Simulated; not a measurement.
# CrAgSe2: the cost of one run

Program: an electronic-structure code. Level of theory: DFT PBE+U (U_eff = 3.7 eV on Cr 3d), scalar-relativistic, plane waves, PAW. These are calculated values, not measurements.

## 1. The structure to begin with

Symmetry: R3m, No. 160, trigonal system. The conventional cell has a = 3.838 Å, b = 3.838 Å, c = 21.075 Å, α = 90.00°, β = 90.00°, γ = 120.00°. Around Cr (site symmetry 3m) lie 6 Se at 2.58 to 2.65 Å. Ag (site symmetry 3m) is surrounded by 4 Se at 2.55 to 2.80 Å. Se (site symmetry 3m) has 1 Ag at 2.55 Å and 3 Cr at 2.58 Å as nearest neighbours. Around Se (site symmetry 3m) lie 3 Cr at 2.65 Å and 3 Ag at 2.80 Å.

As a file:

```cif
data_structure
_symmetry_space_group_name_H-M 'P 1'
_symmetry_Int_Tables_number 1
_cell_length_a 7.3662
_cell_length_b 7.3662
_cell_length_c 7.3662
_cell_angle_alpha 30.202
_cell_angle_beta 30.202
_cell_angle_gamma 30.202
_cell_volume 89.62
loop_
_atom_site_label
_atom_site_type_symbol
_atom_site_fract_x
_atom_site_fract_y
_atom_site_fract_z
_atom_site_occupancy
Cr1 Cr 0.99529 0.99529 0.99529 1
Ag1 Ag 0.14498 0.14498 0.14498 1
Se1 Se 0.26603 0.26603 0.26603 1
Se2 Se 0.73070 0.73070 0.73070 1
```

An earlier run at PBE+U (U_eff = 3.7 eV on Cr 3d) left this cell at 22.406 Å³/atom and -0.05 GPa (6×6×6 mesh).

## 2. Ferromagnetic, larger cell

Contents of input.yaml:

```yaml
crystal:
  lattice:
    - [0.0, 2.2159471351, 14.0500663698]
    - [-1.9190665124, -1.1079735675, 14.0500663698]
    - [1.9190665124, -1.1079735675, 14.0500663698]
  atoms:
    - { symbol: Cr, position: [-0.0023554018, -0.0023554018, -0.0023554018], spin: 3.0 }
    - { symbol: Ag, position: [0.072487586, 0.072487586, 0.072487586] }
    - { symbol: Se, position: [0.133016296, 0.133016296, 0.133016296] }
    - { symbol: Se, position: [0.3653515197, 0.3653515197, 0.3653515197] }
    - { symbol: Cr, position: [0.4976445982, 0.4976445982, 0.4976445982], spin: 3.0 }
    - { symbol: Ag, position: [0.572487586, 0.572487586, 0.572487586] }
    - { symbol: Se, position: [0.633016296, 0.633016296, 0.633016296] }
    - { symbol: Se, position: [0.8653515197, 0.8653515197, 0.8653515197] }
basis:
  ecutwfc: 300
  ecutrho_ratio: 4
kpoints:
  mp_grid: { grid: [4, 4, 4] }
hamiltonian:
  xc: pbe
  hubbard: { sites: [{ species: Cr, l: d, u_eff: 3.7 }] }
scf:
  occupations: { method: gaussian, width: 0.05 }
output:
  forces: true
  stress: true
  eigenvalues: true
  populations: true
  hubbard: { sites: [{ species: Cr, l: d }] }
magnetization:
  spin_polarized: true
```

Run with:

```bash
$ dft run input.yaml --threads 2 --pin off --max-ram 5120MiB --backend cpu --events-out ev --progress --plain --runs-dir out
```

Q: Estimate wall time and peak memory on 2 threads of Arm Neoverse N1, shared host.

About 10 min, with a peak of 1.5 GiB.
